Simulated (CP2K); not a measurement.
# C2HF2Ge (SMILES C#[C][Ge]([F])[F]): GFN2-xTB

What is the vertical ionisation energy of C2HF2Ge at GFN2-xTB? 

The results are computed with CP2K 2026.2.

3 further runs of the same task are left out: 2 that didn't finish, 1 set aside as unsound or not needed. Runs told in other sessions of the task aren't counted.

**1. The molecule**

The species is C2HF2Ge (6 atoms), meant as a doublet with charge 0. As SMILES, `C#[C][Ge]([F])[F]`. The coordinates come from a PBE0-D4/def2-TZVP relaxation.

Bond lengths: C1–C2 1.206 Å, C2–Ge3 1.892 Å, Ge3–F4 1.728 Å, Ge3–F5 1.728 Å, C1–H6 1.067 Å. Angles: C1–C2–Ge3 171.1°, C2–Ge3–F4 108.5°, C2–Ge3–F5 108.5°, F4–Ge3–F5 104.7°, C2–C1–H6 178.2°.

**2. The energy at GFN2-xTB**

Input file molecule.xyz:

```xyz
6

C     -0.190100     0.518400     1.692900
C     -0.131400     0.204200     0.530300
Ge    -0.289600    -0.139700    -1.323100
F     -0.276600    -1.850600    -1.565100
F      1.142900     0.424100    -2.108200
H     -0.213200     0.779700     2.727000
```

Input file gas.inp:

```
&GLOBAL
   PROJECT_NAME gas
   RUN_TYPE ENERGY
   PRINT_LEVEL MEDIUM
&END GLOBAL

&FORCE_EVAL
   METHOD QUICKSTEP
   &DFT
      MULTIPLICITY 2
      UNRESTRICTED_KOHN_SHAM T
      &QS
         METHOD XTB
         EPS_DEFAULT 1.0E-10
         &XTB
            GFN_TYPE TBLITE
            &TBLITE
               METHOD GFN2
            &END TBLITE
            CHECK_ATOMIC_CHARGES F
         &END XTB
      &END QS
      &POISSON
         PERIODIC NONE
         POISSON_SOLVER ANALYTIC
      &END POISSON
      &SCF
         SCF_GUESS ATOMIC
         EPS_SCF 1.0E-06
         MAX_SCF 150
         ADDED_MOS 4
         &DIAGONALIZATION
            ALGORITHM STANDARD
         &END DIAGONALIZATION
         &MIXING
            METHOD DIRECT_P_MIXING
            ALPHA 0.4
         &END MIXING
         &SMEAR ON
            METHOD FERMI_DIRAC
            ELECTRONIC_TEMPERATURE [K] 300
            FIXED_MAGNETIC_MOMENT 1.0
         &END SMEAR
      &END SCF
      &PRINT
         &MOMENTS
            PERIODIC F
            REFERENCE COM
            MAX_MOMENT 1
         &END MOMENTS
         &MO ON
            ENERGIES T
            OCCUPATION_NUMBERS T
            NDIGITS 6
            &EACH
               QS_SCF 0
            &END EACH
            ADD_LAST NUMERIC
         &END MO
         &HIRSHFELD OFF
         &END HIRSHFELD
      &END PRINT
   &END DFT
   &SUBSYS
      &CELL
         ABC 9.4 10.6 12.8
         PERIODIC NONE
      &END CELL
      &TOPOLOGY
         COORD_FILE_NAME molecule.xyz
         COORD_FILE_FORMAT XYZ
         &CENTER_COORDINATES
         &END CENTER_COORDINATES
      &END TOPOLOGY
   &END SUBSYS
&END FORCE_EVAL
```

Launch:

```sh
OMP_NUM_THREADS=1 cp2k.psmp -i gas.inp > gas.out 2>&1
```

What it wrote:

```text
CP2K| version string:                                       CP2K version 2026.2
[...]
 GLOBAL| Method name                                                        CP2K
[...]
 GLOBAL| Run type                                                         ENERGY
[...]
                             - Atoms:                                          6
[...]
                             - Spherical basis functions:                     26
[...]
 Number of electrons:                                                         14
[...]
  *** SCF run converged in    20 steps ***
[...]
  Fermi energy:                                                -0.34690904988861
[...]
 TB_DIPOLE| Moment [Debye]         -1.64097248       1.68709366       2.77914160
 TB_DIPOLE| Derivative [a.u.]       0.00000000       0.00000000       0.00000000
[...]
 ENERGY| Total FORCE_EVAL ( QS ) energy [hartree]            -16.161080614395576
[...]
```

Wall time 0.26 s (1 thread of Arm Neoverse V2, shared host).

**3. The singlet cation at the same level**

molecule.xyz is that of step 2.

Input file mol.inp:

```
&GLOBAL
    PROJECT mol
    RUN_TYPE ENERGY
    PRINT_LEVEL MEDIUM
&END GLOBAL

&FORCE_EVAL
    METHOD QUICKSTEP
    &DFT
        CHARGE 1
        &QS
            METHOD XTB
            EPS_DEFAULT 1.0E-10
            &XTB
                GFN_TYPE TBLITE
                &TBLITE
                    METHOD GFN2
                &END TBLITE
                CHECK_ATOMIC_CHARGES F
            &END XTB
        &END QS
        &POISSON
            PERIODIC NONE
            POISSON_SOLVER ANALYTIC
        &END POISSON
        &SCF
            SCF_GUESS ATOMIC
            EPS_SCF 1.0E-06
            MAX_SCF 150
            ADDED_MOS 4
            &DIAGONALIZATION
                ALGORITHM STANDARD
            &END DIAGONALIZATION
            &MIXING
                METHOD DIRECT_P_MIXING
                ALPHA 0.4
            &END MIXING
        &END SCF
        &PRINT
            &MOMENTS
                PERIODIC F
                REFERENCE COM
                MAX_MOMENT 1
            &END MOMENTS
            &MO ON
                ENERGIES T
                OCCUPATION_NUMBERS T
                NDIGITS 6
                &EACH
                    QS_SCF 0
                &END EACH
                ADD_LAST NUMERIC
            &END MO
            &HIRSHFELD OFF
            &END HIRSHFELD
        &END PRINT
    &END DFT
    # structure
    &SUBSYS
        # vacuum box
        &CELL
            ABC 9.4 10.6 12.8
            PERIODIC NONE
        &END CELL
        &TOPOLOGY
            COORD_FILE_NAME molecule.xyz
            COORD_FILE_FORMAT XYZ
            &CENTER_COORDINATES
            &END CENTER_COORDINATES
        &END TOPOLOGY
    &END SUBSYS
&END FORCE_EVAL
```

Launch:

```sh
OMP_NUM_THREADS=1 cp2k.psmp -i mol.inp -o mol.out
```

What it wrote:

```text
CP2K| version string:                                       CP2K version 2026.2
[...]
 GLOBAL| Method name                                                        CP2K
[...]
 GLOBAL| Run type                                                         ENERGY
[...]
                             - Atoms:                                          6
[...]
                             - Spherical basis functions:                     26
[...]
 Number of electrons:                                                         26
[...]
  *** SCF run converged in    28 steps ***
[...]
  Fermi energy:                                                -0.68725103088128
[...]
 TB_DIPOLE| Moment [Debye]         -1.14782901       2.21621831       6.28327989
 TB_DIPOLE| Derivative [a.u.]       0.00000000       0.00000000       0.00000000
[...]
 ENERGY| Total FORCE_EVAL ( QS ) energy [hartree]            -15.636529725079827
[...]
```

Wall time 0.24 s (1 thread of Arm Neoverse V2, shared host).

**4. What came out**

At GFN2-xTB:

| quantity | value |
| --- | --- |
| doublet C2HF2Ge: total energy | -16.16108 Eh |
| doublet C2HF2Ge: dipole moment (from atomic charges alone) | 3.64 D |
| doublet C2HF2Ge: HOMO energy (highest over α and β) | -10.75 eV |
| doublet C2HF2Ge: LUMO energy (lowest over α and β) | -10.43 eV |
| doublet C2HF2Ge: dispersion energy | -8.20 kJ/mol |
| singlet cation: total energy | -15.63653 Eh |
| singlet cation: HOMO energy | -19.99 eV |
| singlet cation: LUMO energy | -17.81 eV |
| singlet cation: HOMO–LUMO gap | 2.18 eV |
| singlet cation: dispersion energy | -7.22 kJ/mol |
| vertical ionisation energy (to the singlet cation) | 14.274 eV |

Removing an electron at fixed nuclei costs 14.27 eV (329 kcal/mol). Only the singlet of the ionised species was computed; a triplet could lie lower. No empirical shift is applied, and without it xTB methods put this difference several eV too high. The dipole (doublet C2HF2Ge) comes from point charges on the atoms alone, without atomic dipoles, so it is partial.
